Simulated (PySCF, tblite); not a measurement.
# CH2B2Br2F2: geometry, infrared bands, NMR shifts and spin-spin couplings

Aim: predict the infrared bands, NMR shifts and spin-spin couplings of CH2B2Br2F2 (`FB(Br)CB(F)Br`).

Computed with tblite 0.8.0 and PySCF 2.14.0, with density-fitted response routines of our own, on a single molecule in the gas phase. Atoms count from 0, in the outputs and in this text.

## 1. Starting geometry

9 atoms, charge 0, multiplicity 1; geometry from: force field or distance geometry start.

Bonds of the start (Å): F0–B1 1.43, B1–Br2 2.02, B1–C3 1.58, C3–B4 1.60, B4–F5 1.43, B4–Br6 2.00, C3–H7 1.09, C3–H8 1.12.

## 2. Optimising the geometry with GFN2-xTB

What the job is given:

```
{"job": {"kind": "relax", "xc": "GFN2-xTB", "basis": "xTB"}, "charge": 0, "multiplicity": 1}
F      0.694000     2.118300    -0.294100
B      1.080400     0.738100    -0.242900
Br     3.008900     0.266500     0.122300
C      0.016100    -0.408200    -0.493800
B     -1.102300    -0.379900     0.651100
F     -0.753600    -0.633400     2.019400
Br    -3.010100    -0.025200     0.155600
H     -0.441700    -0.260900    -1.477200
H      0.521800    -1.409300    -0.465500
```

Run with:

```
$ OMP_NUM_THREADS=1 python probes_run.py task.json out
```

The driver reads the jobs from task.json and runs them one after another.

Log:

```text
step      E/eV     max force
  0    -636.57676    3.509
  1    -637.05806    2.006
  2    -637.23140    2.762
  3    -637.35066    0.888
  4    -637.40133    0.340
  5    -637.41041    0.230
  6    -637.41522    0.159
  7    -637.41780    0.122
  8    -637.41966    0.154
  9    -637.42125    0.132
 10    -637.42218    0.082
 11    -637.42288    0.088
 12    -637.42354    0.072
 13    -637.42405    0.064
 14    -637.42427    0.036
 15    -637.42437    0.026
 16    -637.42447    0.029
 17    -637.42464    0.044
 18    -637.42482    0.044
 19    -637.42494    0.030
 20    -637.42500    0.023
 21    -637.42506    0.029
 22    -637.42515    0.040
 23    -637.42527    0.043
 24    -637.42541    0.037
 25    -637.42556    0.041
 26    -637.42581    0.057
 27    -637.42632    0.099
 28    -637.42724    0.141
 29    -637.42844    0.142
 30    -637.42959    0.087
 31    -637.43021    0.057
 32    -637.43057    0.073
 33    -637.43098    0.086
 34    -637.43142    0.073
 35    -637.43173    0.040
 36    -637.43187    0.034
 37    -637.43196    0.030
 38    -637.43211    0.043
 39    -637.43254    0.078
 40    -637.43334    0.107
 41    -637.43446    0.106
 42    -637.43526    0.071
 43    -637.43545    0.089
 44    -637.43571    0.042
 45    -637.43580    0.026
 46    -637.43585    0.026
 47    -637.43591    0.023
 48    -637.43594    0.013
 49    -637.43594    0.005
```

Relaxation path: (not every step is listed)

| step | energy from step 0 (eV) | largest force (eV/Å) |
| --- | --- | --- |
| 0 | 0.0000 | 3.5089 |
| 1 | -0.4813 | 2.0063 |
| 2 | -0.6546 | 2.7624 |
| 3 | -0.7739 | 0.8883 |
| 4 | -0.8246 | 0.3395 |
| 5 | -0.8336 | 0.2303 |
| 6 | -0.8385 | 0.1586 |
| 7 | -0.8410 | 0.1223 |
| 8 | -0.8429 | 0.1537 |
| 11 | -0.8461 | 0.0880 |
| 14 | -0.8475 | 0.0360 |
| 17 | -0.8479 | 0.0438 |
| 20 | -0.8482 | 0.0234 |
| 23 | -0.8485 | 0.0426 |
| 26 | -0.8490 | 0.0570 |
| 29 | -0.8517 | 0.1415 |
| 32 | -0.8538 | 0.0731 |
| 35 | -0.8550 | 0.0397 |
| 38 | -0.8553 | 0.0426 |
| 41 | -0.8577 | 0.1061 |
| 44 | -0.8589 | 0.0423 |
| 45 | -0.8590 | 0.0257 |
| 46 | -0.8591 | 0.0257 |
| 47 | -0.8591 | 0.0230 |
| 48 | -0.8592 | 0.0135 |
| 49 | -0.8592 | 0.0054 |

Distances of close pairs at the start and the end, largest changes first:

| bond | before (Å) | after (Å) | change (Å) |
| --- | --- | --- | --- |
| B1–Br2 | 2.019 | 1.872 | -0.147 |
| B4–Br6 | 2.003 | 1.872 | -0.131 |
| B4–F5 | 1.435 | 1.315 | -0.120 |
| F0–B1 | 1.434 | 1.315 | -0.119 |
| C3–H8 | 1.122 | 1.093 | -0.029 |
| C3–B4 | 1.601 | 1.587 | -0.014 |
| B1–C3 | 1.584 | 1.587 | +0.003 |
| C3–H7 | 1.095 | 1.093 | -0.002 |

The next job starts from the end point, and lists it.

## 3. Infrared spectrum with GFN2-xTB

What the job is given:

```
{"job": {"kind": "ir", "xc": "GFN2-xTB", "basis": "xTB"}, "charge": 0, "multiplicity": 1}
F      0.733822     1.971332    -0.617219
B      1.061898     0.740752    -0.289365
Br     2.757586     0.501677     0.466587
C      0.019691    -0.435697    -0.510072
B     -1.071111    -0.431919     0.642956
F     -0.774368    -0.930777     1.822991
Br    -2.786833     0.291142     0.446669
H     -0.465131    -0.302525    -1.480588
H      0.538007    -1.397991    -0.507138
```

Log:

```text
mode    cm-1     km/mol
  1      17.5      2.25
  2      24.3      3.14
  3      79.9      1.05
  4     162.8      5.29
  5     290.6     11.85
  6     302.1     17.34
  7     315.4     29.39
  8     387.1     25.13
  9     443.7     39.79
 10     548.9      9.43
 11     607.3     59.92
 12     827.9      2.68
 13     915.1     14.74
 14     985.6    540.98
 15    1064.8     50.77
 16    1129.3    359.51
 17    1249.5    519.57
 18    1261.6     86.82
 19    1441.9      8.87
 20    2966.9      1.79
 21    2968.5     19.70
```

The strongest bands and the atoms that carry them (share of the mass-weighted mode):

| cm⁻¹ | km/mol | atoms |
| --- | --- | --- |
| 315 | 29.4 | F0 26 %, F5 25 %, C3 13 %, Br2 10 % |
| 444 | 39.8 | B1 29 %, B4 28 %, F5 11 %, F0 11 % |
| 607 | 59.9 | C3 33 %, B4 25 %, B1 25 % |
| 986 | 541.0 | B1 30 %, B4 30 %, C3 25 % |
| 1065 | 50.8 | H8 37 %, H7 36 %, B1 12 %, B4 11 % |
| 1129 | 359.5 | H7 35 %, H8 35 %, C3 24 % |
| 1250 | 519.6 | B1 34 %, B4 33 %, F0 13 %, F5 13 % |
| 1262 | 86.8 | B4 34 %, B1 33 %, F5 13 %, F0 12 % |

## 4. Nuclear shieldings: PBE0/pcSseg-1

The job, as its differences from that of step 3:

```diff
@@ -1,2 +1,2 @@
-{"job": {"kind": "ir", "xc": "GFN2-xTB", "basis": "xTB"}, "charge": 0, "multiplicity": 1}
+{"job": {"kind": "nmr", "xc": "PBE0", "basis": "pcSseg-1"}, "charge": 0, "multiplicity": 1}
 F      0.733822     1.971332    -0.617219
```

Method: GIAO PBE0/pcSseg-1 NMR shielding, non-relativistic, gas phase.

Log:

```text
coarse grid: 45752 points
cycle   1  E = -5435.6553878060  dE = -1.530e+00  |g| = 1.155e+00  |ddm| = 2.996e+00
cycle   2  E = -5435.5899253454  dE =  6.546e-02  |g| = 1.084e+00  |ddm| = 9.261e-01
cycle   3  E = -5435.7327544204  dE = -1.428e-01  |g| = 3.268e-01  |ddm| = 7.134e-01
cycle   4  E = -5435.7474003268  dE = -1.465e-02  |g| = 5.733e-02  |ddm| = 1.823e-01
cycle   5  E = -5435.7478698101  dE = -4.695e-04  |g| = 1.187e-02  |ddm| = 4.229e-02
cycle   6  E = -5435.7479045138  dE = -3.470e-05  |g| = 2.131e-03  |ddm| = 1.130e-02
cycle   7  E = -5435.7479054925  dE = -9.787e-07  |g| = 9.163e-04  |ddm| = 2.725e-03
final grid: 93728 points
cycle   8  E = -5435.7478047135  dE =  1.197e-07  |g| = 1.166e-03  |ddm| = 2.122e-03
cycle   9  E = -5435.7478044251  dE =  2.885e-07  |g| = 1.558e-03  |ddm| = 2.708e-03
cycle  10  E = -5435.7478051101  dE = -6.850e-07  |g| = 9.891e-05  |ddm| = 1.570e-03
cycle  11  E = -5435.7478051114  dE = -1.329e-09  |g| = 9.486e-06  |ddm| = 7.444e-05
cycle  12  E = -5435.7478051114  dE = -1.819e-11  |g| = 4.907e-06  |ddm| = 1.118e-05
converged SCF energy = -5435.7478051114

GIAO shielding tensors (ppm)
atom      isotropic    diamagn.    paramagn.     s11        s22        s33       span
  0 F      163.329     466.562    -303.233     -3.032     97.134    395.885    398.917
  1 B       50.972     189.743    -138.771      6.759     69.739     76.418     69.660
  2 Br    2243.387    3124.219    -880.832   1658.951   2390.468   2680.744   1021.793
  3 C      154.457     259.596    -105.139    116.999    170.566    175.805     58.806
  4 B       50.967     189.749    -138.782      6.823     69.651     76.426     69.603
  5 F      163.544     466.558    -303.014     -2.921     97.464    396.091    399.012
  6 Br    2242.624    3124.224    -881.600   1658.042   2389.195   2680.634   1022.592
  7 H       29.612      31.226      -1.615     25.445     30.060     33.330      7.885
  8 H       29.615      31.217      -1.602     25.447     30.048     33.349      7.902
```

It took 47 s on 1 thread of Arm Neoverse N1, shared host; peak memory 0.79 GiB.

The references, computed at this level on geometries of the same kind, shield at (ppm): 1H TMS 31.72, 13C TMS 186.9, 19F CFCl3 170.9, 11B BF3·OEt2 100.1, 79Br HBr 2622. Their shielding less the atom's gives the shift. The references are single molecules in the gas phase, so shifts against H2O, NH3, PH3, H3PO4 or CFCl3 are not on the usual liquid scales and can be off by tens of ppm. Atoms listed in one row are averaged.

| atoms | environment | σ (ppm) | δ (ppm) | δ scaled to CDCl3 |
| --- | --- | --- | --- | --- |
| C3 | sp3 CH2 bonded to 2 B | 154.5 | 32.5 | 29.8 |
| H7, H8 | hydrogen on an sp3 CH2 bonded to 2 B | 29.61 | 2.10 | 2.09 |
| F0, F5 | fluorine bonded to B | 163.4 | 7.5 | – |
| B1, B4 | boron bonded to C, Br, F | 51.0 | 49.1 | – |
| Br2, Br6 | bromine bonded to B | 2243 | 379 | – |

The scaled column applies a straight-line fit of computed shieldings to shifts measured in CDCl3, with any fitted terms for Cl, Br or S neighbours, and one for carbons that bear F (root-mean-square error 0.16 ppm for H, 1.9 ppm for C).

Charges from the same density, by scheme (e):

| atoms | Mulliken | IAO | Hirshfeld | ESP fit |
| --- | --- | --- | --- | --- |
| F0, F5 | -0.25 | -0.29 | -0.12 | -0.21 |
| B1, B4 | 0.60 | 0.41 | 0.23 | 0.40 |
| Br2, Br6 | -0.20 | 0.00 | -0.04 | -0.10 |
| C3 | -0.64 | -0.60 | -0.23 | -0.40 |

Mayer bond orders: F0–B1 1.15, B1–Br2 1.13, B1–C3 0.98, C3–B4 0.98, B4–F5 1.15, B4–Br6 1.13.

## 5. Indirect couplings: B3LYP/pcSseg-1+pcJ-1

The job, as its differences from that of step 4:

```diff
@@ -1,2 +1,2 @@
-{"job": {"kind": "nmr", "xc": "PBE0", "basis": "pcSseg-1"}, "charge": 0, "multiplicity": 1}
+{"job": {"kind": "j", "xc": "B3LYP", "basis": "pcJ-1"}, "charge": 0, "multiplicity": 1}
 F      0.733822     1.971332    -0.617219
```

Level: B3LYP/pcJ-1 Br:pcSseg-1 indirect spin-spin coupling, non-relativistic, gas phase.

Log:

```text
coarse grid: 45752 points
cycle   1  E = -5436.6433398015  dE = -1.563e+00  |g| = 1.235e+00  |ddm| = 2.958e+00
cycle   2  E = -5436.5350881001  dE =  1.083e-01  |g| = 1.272e+00  |ddm| = 1.060e+00
cycle   3  E = -5436.7303456112  dE = -1.953e-01  |g| = 3.832e-01  |ddm| = 8.384e-01
cycle   4  E = -5436.7494957193  dE = -1.915e-02  |g| = 7.210e-02  |ddm| = 2.138e-01
cycle   5  E = -5436.7502750579  dE = -7.793e-04  |g| = 1.730e-02  |ddm| = 5.346e-02
cycle   6  E = -5436.7503454629  dE = -7.041e-05  |g| = 2.900e-03  |ddm| = 1.523e-02
cycle   7  E = -5436.7503472549  dE = -1.792e-06  |g| = 1.401e-03  |ddm| = 3.915e-03
final grid: 93728 points
cycle   8  E = -5436.7502266892  dE =  4.655e-07  |g| = 1.929e-03  |ddm| = 3.276e-03
cycle   9  E = -5436.7502255868  dE =  1.102e-06  |g| = 2.799e-03  |ddm| = 4.680e-03
cycle  10  E = -5436.7502277385  dE = -2.152e-06  |g| = 1.480e-04  |ddm| = 2.800e-03
cycle  11  E = -5436.7502277423  dE = -3.721e-09  |g| = 1.582e-05  |ddm| = 1.145e-04
cycle  12  E = -5436.7502277423  dE = -2.274e-11  |g| = 6.687e-06  |ddm| = 1.677e-05
converged SCF energy = -5436.7502277423

Indirect spin-spin couplings (Hz)
  i      j    bonds     total        FC       PSO       DSO        SD
  0 F    1 B    1   -173.533  -111.190   -62.290     1.280    -1.333
  0 F    3 C    2     19.805    28.367    -8.967     0.134     0.271
  0 F    4 B    3      3.173     0.695     1.178     0.353     0.947
  0 F    5 F    4     10.846     0.888     5.605    -0.282     4.635
  0 F    7 H    3      4.391     5.564    -1.617     0.552    -0.107
  0 F    8 H    3     22.061    24.222    -0.784    -1.259    -0.118
  1 B    3 C    1     63.715    65.162    -2.080     0.463     0.170
  1 B    4 B    2     -0.862    -1.412     0.123     0.321     0.107
  1 B    5 F    3      3.167     0.687     1.181     0.353     0.947
  1 B    7 H    2     -7.908    -8.187    -0.284     0.479     0.085
  1 B    8 H    2    -10.304   -10.437    -0.470     0.520     0.082
  3 C    4 B    1     63.762    65.207    -2.080     0.463     0.171
  3 C    5 F    2     19.835    28.384    -8.958     0.134     0.276
  3 C    7 H    1    130.414   127.618     1.488     1.059     0.249
  3 C    8 H    1    130.519   127.723     1.488     1.058     0.250
  4 B    5 F    1   -173.577  -111.234   -62.288     1.279    -1.334
  4 B    7 H    2    -10.312   -10.444    -0.472     0.522     0.082
  4 B    8 H    2     -7.859    -8.139    -0.281     0.476     0.085
  5 F    7 H    3     22.040    24.207    -0.791    -1.259    -0.117
  5 F    8 H    3      4.319     5.479    -1.602     0.544    -0.102
  7 H    8 H    2     -9.330   -10.391     2.379    -1.472     0.154
```

It took 2.8 min on 1 thread of Arm Neoverse N1, shared host; peak memory 1 GiB.

Couplings of 1 Hz or more, nine at most for each number of bonds, with means over like pairs (isotopes 11B, 13C, 19F, 1H):

| pair | bonds | J (Hz) | Fermi contact (Hz) | dihedral (°) |
| --- | --- | --- | --- | --- |
| F0–B1 | 1 | -173.6 | -111.2 | – |
| C3–H7 | 1 | 130.5 | 127.7 | – |
| B1–C3 | 1 | 63.7 | 65.2 | – |
| F0–C3 | 2 | 19.8 | 28.4 | – |
| H7–H8 | 2 | -9.3 | -10.4 | – |
| B1–H7 | 2 | -9.1 | -9.3 | – |
| F0–H7 | 3 | 13.2 | 14.9 | – |
| F0–B4 | 3 | 3.2 | 0.7 | -78 |
| F0–F5 | 4 | 10.8 | 0.9 | – |

The response was solved for the nuclei of B, C, F, H alone, so couplings that need other nuclei can be missing.

Quadrupole couplings from the field gradients of the same density:

| atom | isotope | eQq/h (MHz) | η |
| --- | --- | --- | --- |
| Br6 | 79Br | 306.7 | 0.61 |
| Br2 | 79Br | 306.6 | 0.61 |
| B1 | 11B | 3.211 | 0.60 |
| B4 | 11B | 3.211 | 0.60 |

Shifts (PBE0/pcSseg-1, scaled to CDCl3) and these couplings together give the proton spectrum at 300 MHz below. H–H couplings in it are scaled by factors fitted to measured ones, so they differ from the table. Couplings to quadrupolar nuclei are left out.

1H NMR δ 2.09 (m, 2H).

## 6. Outcome

```
                                                                    quantity                     value
                                   strongest single infrared mode (GFN2-xTB)      986 cm⁻¹, 541 km/mol
                                                zero-point energy (GFN2-xTB)             25.7 kcal/mol
                                      13C shifts against TMS (PBE0/pcSseg-1)                  32.5 ppm
      1H shifts against TMS (PBE0/pcSseg-1, means over atoms taken as alike)                  2.10 ppm
   19F shifts against CFCl3 (PBE0/pcSseg-1, means over atoms taken as alike)                   7.5 ppm
11B shifts against BF3·OEt2 (PBE0/pcSseg-1, means over atoms taken as alike)                  49.1 ppm
    79Br shifts against HBr (PBE0/pcSseg-1, means over atoms taken as alike)                   379 ppm
                        largest coupling of the table (B3LYP/pcSseg-1+pcJ-1)  1J(F,B) F0–B1, -173.6 Hz
```

What this shows: The optimisation took 49 steps and gained 0.859 eV; among the close pairs (by a distance rule), B1–Br2 changed most, from 2.019 to 1.872 Å. All 21 modes are real, so the xTB geometry is a minimum. The strongest single mode, at 986 cm⁻¹, is spread over several atoms, B1, B4, C3 among them. GFN2-xTB is a fitted tight-binding method: band positions and strengths are rough. Its intensities can rank the bands wrongly. At PBE0/pcSseg-1: The widest tensor belongs to Br2, Br6: span 1022 ppm, with a paramagnetic part of -881 ppm. In the run at B3LYP/pcSseg-1+pcJ-1, the largest coupling of the table is F0–B1 (mean over like pairs), -173.6 Hz, of which the Fermi-contact term gives -111.2 Hz. Couplings across rotatable bonds belong to this one conformer; where others are populated, the observed values are averages. Density functionals describe couplings to fluorine poorly, F–F couplings above all, so those rows are rough. Spin-orbit coupling is left out, which matters for shieldings and couplings at and beside the heavy atoms.
